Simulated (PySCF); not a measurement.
# C₅H₇PSi: runs on many settings, part 2 of 2

PySCF 2.14.0. Atoms count from 0. The steps go on from the part before.

### 6 Spin-spin couplings: PW91/6-31G

What the job is given:

```
{"job": {"kind": "j", "xc": "PW91", "basis": "6-31G", "scf": {"conv": 1e-08}}, "charge": 0, "multiplicity": 1}
Si     2.230690    -0.174405     0.136315
C      0.353938    -0.016251     0.019701
C     -0.251766     1.236783    -0.040061
C     -1.609762     1.450540    -0.125463
P     -2.821422     0.210742    -0.173230
C     -1.800700    -1.190069    -0.088050
C     -0.426654    -1.171178    -0.006977
H      2.731605    -0.860146    -1.058201
H      2.808344     1.166857     0.230147
H      2.570092    -0.958717     1.326723
H      0.394223     2.106839    -0.017421
H     -1.966617     2.473250    -0.165929
H     -2.301980    -2.151071    -0.100250
H      0.089332    -2.123646     0.040530
```

Level: PW91/6-31G indirect spin-spin coupling, non-relativistic, gas phase.

The log of the run:

```text
final grid: 117496 points
cycle   1  E = -825.2465857565  dE =  8.534e-01  |g| = 4.782e-01  |ddm| = 3.990e+00
cycle   2  E = -825.0745565667  dE =  1.720e-01  |g| = 8.572e-01  |ddm| = 1.582e+00
cycle   3  E = -825.3022581861  dE = -2.277e-01  |g| = 1.746e-01  |ddm| = 1.452e+00
cycle   4  E = -825.3138906864  dE = -1.163e-02  |g| = 5.807e-02  |ddm| = 3.788e-01
cycle   5  E = -825.3147873986  dE = -8.967e-04  |g| = 2.750e-02  |ddm| = 1.225e-01
cycle   6  E = -825.3150088349  dE = -2.214e-04  |g| = 4.131e-03  |ddm| = 3.690e-02
cycle   7  E = -825.3150128307  dE = -3.996e-06  |g| = 2.675e-03  |ddm| = 1.020e-02
cycle   8  E = -825.3150148907  dE = -2.060e-06  |g| = 5.387e-04  |ddm| = 3.511e-03
cycle   9  E = -825.3150149748  dE = -8.418e-08  |g| = 1.963e-04  |ddm| = 8.962e-04
cycle  10  E = -825.3150149880  dE = -1.318e-08  |g| = 1.838e-05  |ddm| = 2.878e-04
cycle  11  E = -825.3150149881  dE = -1.205e-10  |g| = 9.182e-06  |ddm| = 5.161e-05
converged SCF energy = -825.3150149881

Indirect spin-spin couplings (Hz)
  i      j    bonds     total        FC       PSO       DSO        SD
  0 Si   1 C    1    -60.047   -59.994     1.233    -0.116    -1.170
  0 Si   2 C    2     -2.936    -3.022     0.096    -0.002    -0.009
  0 Si   3 C    3     -5.059    -5.038    -0.016     0.038    -0.043
  0 Si   4 P    4      1.789     1.626     0.100     0.059     0.004
  0 Si   5 C    3     -4.880    -4.704    -0.143     0.038    -0.071
  0 Si   6 C    2     -2.597    -2.511    -0.098    -0.004     0.016
  0 Si   7 H    1   -183.596  -184.106     1.149    -0.244    -0.395
  0 Si   8 H    1   -182.369  -182.754     0.995    -0.248    -0.362
  0 Si   9 H    1   -183.524  -184.017     1.127    -0.245    -0.390
  0 Si  10 H    3     -6.969    -6.914    -0.041    -0.066     0.052
  0 Si  11 H    4     -0.471    -0.518    -0.118     0.174    -0.009
  0 Si  12 H    4     -0.592    -0.623    -0.137     0.173    -0.004
  0 Si  13 H    3     -6.396    -6.271    -0.090    -0.081     0.045
  1 C    2 C    1     67.873    73.196    -5.613     0.290         -
  1 C    3 C    2     -2.872    -3.241     0.358     0.011         -
  1 C    4 P    3     16.308     7.167     2.021    -0.009     7.128
  1 C    5 C    2     -2.926    -3.292     0.355     0.011         -
  1 C    6 C    1     66.668    71.970    -5.592     0.290         -
  1 C    7 H    2     -1.879    -1.768    -0.048    -0.063         -
  1 C    8 H    2     -0.418    -0.196    -0.151    -0.070         -
  1 C    9 H    2     -1.699    -1.574    -0.064    -0.062         -
  1 C   10 H    2     -0.114     1.001    -0.993    -0.121         -
  1 C   11 H    3      6.611     6.921     0.094    -0.404         -
  1 C   12 H    3      6.596     6.907     0.093    -0.404         -
  1 C   13 H    2      0.055     1.165    -0.992    -0.118         -
  2 C    3 C    1     62.790    68.414    -5.880     0.256         -
  2 C    4 P    2     -7.723    -7.281     1.333    -0.031    -1.744
  2 C    5 C    3     13.088    12.446     0.622     0.021         -
  2 C    6 C    2     -3.742    -3.888     0.132     0.015         -
  2 C    7 H    3      3.403     3.610     0.008    -0.215         -
  2 C    8 H    3      2.837     2.811    -0.128     0.155         -
  2 C    9 H    3      3.812     4.035     0.017    -0.240         -
  2 C   10 H    1    157.164   155.852     0.211     1.101         -
  2 C   11 H    2     -3.680    -2.393    -1.049    -0.238         -
  2 C   12 H    4     -2.106    -1.927     0.207    -0.386         -
  2 C   13 H    3      6.652     6.981     0.110    -0.439         -
  3 C    4 P    1    -61.816   -30.346   -35.034     0.229     3.335
  3 C    5 C    2     -3.636    -3.217    -0.437     0.017         -
  3 C    6 C    3     13.265    12.601     0.644     0.021         -
  3 C    7 H    4     -0.611    -0.459     0.047    -0.200         -
  3 C    9 H    4     -0.311    -0.152     0.048    -0.208         -
  3 C   10 H    2     -0.787     0.386    -0.943    -0.229         -
  3 C   11 H    1    164.236   163.138     0.062     1.036         -
  3 C   12 H    3      7.957     8.574    -0.140    -0.477         -
  3 C   13 H    4     -1.918    -1.752     0.206    -0.371         -
  4 P    5 C    1    -62.307   -31.435   -34.322     0.229     3.222
  4 P    6 C    2     -8.087    -7.558     1.309    -0.030    -1.807
  4 P    7 H    5      2.268     2.821    -0.171    -0.266    -0.115
  4 P    8 H    5     -0.467     0.124    -0.174    -0.288    -0.129
  4 P    9 H    5      1.914     2.466    -0.174    -0.268    -0.110
  4 P   10 H    3      4.017     4.931    -0.116    -0.628    -0.170
  4 P   11 H    2     30.414    39.144    -7.761    -0.349    -0.620
  4 P   12 H    2     30.485    39.051    -7.615    -0.347    -0.603
  4 P   13 H    3      3.996     4.900    -0.116    -0.627    -0.162
  5 C    6 C    1     63.078    68.778    -5.957     0.256         -
  5 C    7 H    4     -1.337    -1.257     0.059    -0.139         -
  5 C    8 H    4      1.494     1.682     0.063    -0.250         -
  5 C    9 H    4     -1.187    -1.115     0.061    -0.133         -
  5 C   10 H    4     -1.867    -1.702     0.207    -0.372         -
  5 C   11 H    3      7.964     8.578    -0.137    -0.477         -
  5 C   12 H    1    164.151   163.047     0.068     1.036         -
  5 C   13 H    2     -1.026     0.171    -0.968    -0.230         -
  6 C    7 H    3      1.663     1.711    -0.066     0.018         -
  6 C    8 H    3      5.997     6.294     0.054    -0.352         -
  6 C    9 H    3      1.790     1.819    -0.076     0.046         -
  6 C   10 H    3      6.532     6.859     0.112    -0.439         -
  6 C   11 H    4     -2.145    -1.969     0.211    -0.386         -
  6 C   12 H    2     -3.849    -2.544    -1.066    -0.239         -
  6 C   13 H    1    156.080   154.734     0.238     1.107         -
  7 H    8 H    2     -4.023    -2.165     0.131    -1.989         -
  7 H    9 H    2     -4.611    -2.854     0.169    -1.927         -
  7 H   10 H    4     -1.146    -0.427     0.127    -0.845         -
  7 H   11 H    5     -0.295     0.322     0.274    -0.891         -
  7 H   13 H    4     -0.329    -0.737    -0.231     0.639         -
  8 H    9 H    2     -4.049    -2.182     0.125    -1.992         -
  8 H   10 H    4      0.982    -0.296    -0.539     1.817         -
  8 H   11 H    5     -0.275    -0.079     0.194    -0.390         -
  8 H   12 H    5     -0.683     0.090     0.318    -1.091         -
  8 H   13 H    4     -0.422     0.887     0.265    -1.575         -
  9 H   10 H    4     -1.077    -0.248     0.157    -0.986         -
  9 H   11 H    5     -0.354     0.291     0.282    -0.927         -
 10 H   11 H    3     10.399    10.541    -0.202     0.060         -
 10 H   13 H    4     -0.460     0.647     0.680    -1.786         -
 11 H   12 H    4      0.621     2.120     0.505    -2.005         -
 12 H   13 H    3     10.435    10.584    -0.205     0.057         -
```

It took 24 s on 1 thread of Arm Neoverse N1, shared host; peak memory 0.47 GiB.

The basis is not made for couplings: without tight functions at the nuclei these values are rough.

Couplings of 1 Hz or more, nine at most for each number of bonds, with means over like pairs (isotopes 13C, 1H, 31P, 29Si):

```
   pair  bonds  J (Hz)  Fermi contact (Hz)  dihedral (°)
 Si0–H7      1  -183.2              -183.6             –
 C3–H11      1   164.2               163.1             –
 C2–H10      1   156.6               155.3             –
  C1–C2      1    67.3                72.6             –
  C2–C3      1    62.9                68.6             –
  C3–P4      1   -62.1               -30.9             –
 Si0–C1      1   -60.0               -60.0             –
 P4–H11      2    30.4                39.1             –
  C2–P4      2    -7.9                -7.4             –
  H7–H8      2    -4.2                -2.4             –
 C2–H11      2    -3.8                -2.5             –
  C2–C6      2    -3.7                -3.9             –
  C3–C5      2    -3.6                -3.2             –
  C1–C3      2    -2.9                -3.3             –
 Si0–C2      2    -2.8                -2.8             –
  C1–H7      2    -1.3                -1.2             –
  C1–P4      3    16.3                 7.2             –
  C2–C5      3    13.2                12.5             –
H10–H11      3    10.4                10.6             0
 C3–H12      3     8.0                 8.6          -180
Si0–H10      3    -6.7                -6.6             0
 C1–H11      3     6.6                 6.9           180
 C2–H13      3     6.6                 6.9           180
 Si0–C3      3    -5.0                -4.9          -180
 P4–H10      3     4.0                 4.9          -180
 C2–H12      4    -2.1                -1.9             –
 C3–H13      4    -1.9                -1.7             –
 Si0–P4      4     1.8                 1.6             –
```

The spin-dipole term was solved for some atoms only; pairs without it lack that part.

Shifts (PBE0/pcSseg-1, unscaled) and these couplings together give the proton spectrum at 400 MHz below.

¹H NMR δ 9.27 (dd, J = 30.4, 10.4 Hz, 2H), 8.39 (dd, J = 10.4, 4.0 Hz, 2H), 4.62 (d, J = 1.2 Hz, 3H). The letters are first-order; like nuclei with unlike couplings give more lines.

### 7 Comparing the runs: NMR shifts

Shifts (ppm) of some atoms, chosen among heavy atoms and hydrogens apart, means over like atoms, with basis size and wall time:

```
          run     C3     C2     C1   H10    H7    Si0     P4  functions  time
PBE0/pcSseg-1  164.2  144.9  136.4  8.39  4.62  -64.8  239.5        168  39 s
PBE0/pcSseg-0  171.3  147.0  136.2  8.20  4.80  -99.2  577.2         85  15 s
```

### 8 Side by side: electronic excitations

Excitations and ground-state properties, with basis size and wall time:

```
           run  lowest singlet (eV)  brightest (eV)      f  gap (eV)  α (Å³)  μ (D)  functions  time
PBE0/def2-SVPD                 4.80            5.05  0.248      5.48   16.23   1.04        204  48 s
 wB97X/cc-pVDZ                 4.96            6.98  0.562      9.50   14.17   1.06        141  82 s
```

### 9 Summary of results

What follows sums up all 2 parts.

| quantity | value |
| --- | --- |
| ¹³C shifts against TMS (PBE0/pcSseg-1, means over atoms taken as alike) | 164.2, 144.9, 136.4 ppm |
| ¹H shifts against TMS (PBE0/pcSseg-1, means over atoms taken as alike) | 9.27, 8.39, 4.62 ppm |
| ²⁹Si shifts against TMS (PBE0/pcSseg-1) | -64.8 ppm |
| ³¹P shifts against H3PO4 (PBE0/pcSseg-1) | 239.5 ppm |
| lowest singlet (PBE0/def2-SVPD) | 4.80 eV (258 nm), f = 0.017 |
| brightest single state of those computed | state 3, 5.05 eV, f = 0.248 |
| lowest triplet | 3.15 eV |
| largest coupling of the table (PW91/6-31G) | ¹J(Si,H) Si0–H7, -183.2 Hz |
| range of the shift of P4 | 239.5 to 577.2 ppm |
| range of the lowest singlet | 4.80 to 4.96 eV |

**Reading.** Single values in the summary come from the first run of each kind that ended normally (PBE0/pcSseg-1; PBE0/def2-SVPD; PW91/6-31G), which need not be the best level. At PBE0/pcSseg-1: The widest tensor belongs to P4: span 767 ppm, with a paramagnetic part of -888 ppm. NICS(1)zz of -27 ppm above the planar ring from C1 marks a diatropic (aromatic) ring current. The first singlet state (HOMO−1→LUMO 0.99) lies at 4.80 eV and is weak; of the 6 states computed, the strongest absorption comes from state 3 at 5.05 eV. The lowest triplet lies 1.65 eV below the lowest singlet (triplets in Tamm-Dancoff, singlets in full TDDFT). Of the pairs tabulated at PW91/6-31G, Si0–H7 (mean over like pairs) couples most strongly (-183.2 Hz; Fermi contact -183.6 Hz). Across the 2 runs the shift of P4 moves most, between 239.5 (PBE0/pcSseg-1) and 577.2 ppm (PBE0/pcSseg-0). Most of that comes from the computed reference, not from the atom's own shielding. The lowest singlet runs from 4.80 eV (PBE0/def2-SVPD) to 4.96 eV (wB97X/cc-pVDZ), while the orbital gap spans 5.48 to 9.50 eV. The lowest state need not be the same one in every run. The runs solved for a few states only, so the brightest column depends on that window. Couplings from bases without tight functions are rough.
